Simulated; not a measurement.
# C4H12N2 (1,2-diamino-2-methylpropane) at SVWN5/6-31G(d) (spherical functions)

What is the electronic atomisation energy of C4H12N2 (1,2-diamino-2-methylpropane) at SVWN5/6-31G* (spherical functions)? 

Program for the calculation: unnamed code.

21 further runs of the same task are left out: 21 set aside as unsound or not needed. Runs told in other sessions of the task aren't counted.

## 1. The structure to begin with

The species is C4H12N2 (18 atoms), meant as a singlet with charge 0. As SMILES, `CC(C)(N)CN`. The shape is that of a PBE0-D4/def2-TZVP optimisation. This is one conformer, not always the lowest.

Some bond lengths: C1–C2 1.521 Å, C2–C3 1.526 Å, C2–N4 1.464 Å, C2–C5 1.539 Å, C5–N6 1.446 Å, C1–H7 1.091 Å, C1–H8 1.094 Å, C1–H9 1.093 Å, C3–H10 1.094 Å, C3–H11 1.094 Å, C3–H12 1.094 Å, N4–H13 1.014 Å, N4–H14 1.013 Å, C5–H15 1.098 Å, C5–H16 1.094 Å, N6–H17 1.012 Å. Some angles: C1–C2–C3 109.9°, C1–C2–N4 107.8°, C1–C2–C5 110.9°, C3–C2–N4 112.7°, C3–C2–C5 108.7°, N4–C2–C5 106.8°, C2–C5–N6 116.5°, C2–C1–H7 110.9°, C2–C1–H8 110.7°, C2–C1–H9 110.9°.

## 2. A single-point energy at SVWN5/6-31G(d) (spherical functions)

molecule.yaml

```yaml
basis:
  gaussian: {orbitals: 6-31G_st_-spherical.json}
crystal:
  periodic: [false, false, false]
  atoms:
    - {symbol: C, position_ang: [0.301270, -1.355490, 0.576760]}
    - {symbol: C, position_ang: [0.161200, -0.068200, -0.220300]}
    - {symbol: C, position_ang: [1.533350, 0.400300, -0.697460]}
    - {symbol: N, position_ang: [-0.763140, -0.324680, -1.326430]}
    - {symbol: C, position_ang: [-0.469870, 1.043080, 0.637610]}
    - {symbol: N, position_ang: [-1.790700, 0.780650, 1.164300]}
    - {symbol: H, position_ang: [-0.674710, -1.717820, 0.904560]}
    - {symbol: H, position_ang: [0.762010, -2.139460, -0.031720]}
    - {symbol: H, position_ang: [0.933180, -1.203010, 1.455020]}
    - {symbol: H, position_ang: [2.209070, 0.588530, 0.142120]}
    - {symbol: H, position_ang: [1.998060, -0.351650, -1.341370]}
    - {symbol: H, position_ang: [1.446640, 1.328390, -1.270830]}
    - {symbol: H, position_ang: [-0.761280, 0.458290, -1.971340]}
    - {symbol: H, position_ang: [-0.469550, -1.138890, -1.853300]}
    - {symbol: H, position_ang: [-0.519110, 1.947970, 0.017280]}
    - {symbol: H, position_ang: [0.204060, 1.280450, 1.466690]}
    - {symbol: H, position_ang: [-1.747850, 0.108200, 1.919160]}
    - {symbol: H, position_ang: [-2.352570, 0.363330, 0.429290]}
hamiltonian: {xc: {name: SVWN5}}
accuracy: high
output: {orbitals: {seedname: orbitals}}
```

The basis set 6-31G* is read from a file made from the Basis Set Exchange's data (not shown).

Run with:

```console
dft run molecule.yaml --threads 1 --pin off --max-ram 3480MiB --events-out events.jsonl --progress --plain --runs-dir runs
```

The log of the run:

```text
Warning: RAYON_NUM_THREADS=1 ignored (pool sized by the plan → 1); use --threads N
Functional definition: SVWN5
  name "SVWN5"
  exchange = slater_x
  correlation = vwn5_c
2838 factors; integrals over basis functions are off by at most 3.5e-9 eV
mean field evaluation 1: about -7238.9198 eV, gradient 9.1e1 eV
mean field evaluation 2: about -7208.8629 eV, gradient 1.4e2 eV
mean field evaluation 4: about -7257.6746 eV, gradient 8.5e0 eV
mean field evaluation 8: about -7257.8252 eV, gradient 1.7e-1 eV
mean field evaluation 16: about -7257.8253 eV, gradient 3.9e-5 eV
mean field -7257.82528730 eV, -266.7201597777 hartree, gradient 2.5e-8 eV, S^2 0.000000; 0 other end points of the search recorded, 0 dependent functions left out
reference -7257.82528997 eV, -266.7201598758 hartree; 25, 25 occupied and 83, 83 virtual orbitals, 2838 factors
Total energy: -7257.82528997 eV, -266.7201598758 hartree
```

Run time: 9 s. Hardware: 1 thread of Arm Neoverse V2, shared host; peak memory 0.37 GiB.

## 3. The C atom, same level

job.yaml

```yaml
crystal:
  periodic: [false, false, false]
  atoms:
    - symbol: C
      position_ang: [0.000000, 0.000000, 0.000000]
basis:
  gaussian:
    orbitals: 6-31G_st_-spherical.json
accuracy: high
magnetization:
  spin_polarized: true
  initial_magnetization: 2
hamiltonian:
  xc: {name: SVWN5}
```

The basis set 6-31G* is read from a file made from the Basis Set Exchange's data (not shown).

Run the same way, it converges to -37.45018 Eh (log not shown).

## 4. The H atom

job.yaml

```yaml
crystal:
  periodic: [false, false, false]
  atoms:
    - {symbol: H, position_ang: [0.000000, 0.000000, 0.000000]}
basis:
  gaussian:
    orbitals: "6-31G*"
hamiltonian:
  xc: {name: SVWN5}
accuracy: high
magnetization:
  spin_polarized: true
  initial_magnetization: 1
```

Run the same way, it converges to -0.47604 Eh (log not shown).

## 5. The N atom

molecule.yaml

```yaml
crystal:
  periodic: [false, false, false]
  atoms:
    - {symbol: "N", position_ang: [0.000000, 0.000000, 0.000000]}
basis:
  gaussian:
    orbitals: 6-31G_st_-spherical.json
total_charge: 0
magnetization:
  spin_polarized: true
  initial_magnetization: 3
hamiltonian:
  xc: {name: SVWN5}
accuracy: high
```

The basis set 6-31G* is read from a file made from the Basis Set Exchange's data (not shown).

Run the same way, it converges to -54.10917 Eh (log not shown).

## 6. Outcome

Level: SVWN5/6-31G* (spherical functions).

| quantity | value |
| --- | --- |
| molecule: total energy | -266.72016 Eh |
| molecule: HOMO energy | -4.72 eV |
| molecule: LUMO energy | 0.92 eV |
| molecule: HOMO–LUMO gap | 5.64 eV |
| C atom: total energy | -37.45018 Eh |
| C atom: ⟨S²⟩ | 2.001 |
| H atom: total energy | -0.47604 Eh |
| H atom: ⟨S²⟩ | 0.750 |
| N atom: total energy | -54.10917 Eh |
| N atom: ⟨S²⟩ | 3.752 |
| electronic atomisation energy | 81.324 eV |

In words: Taking the molecule apart into free atoms costs 81.32 eV (7847 kJ/mol), before zero-point energy and without spin-orbit coupling.
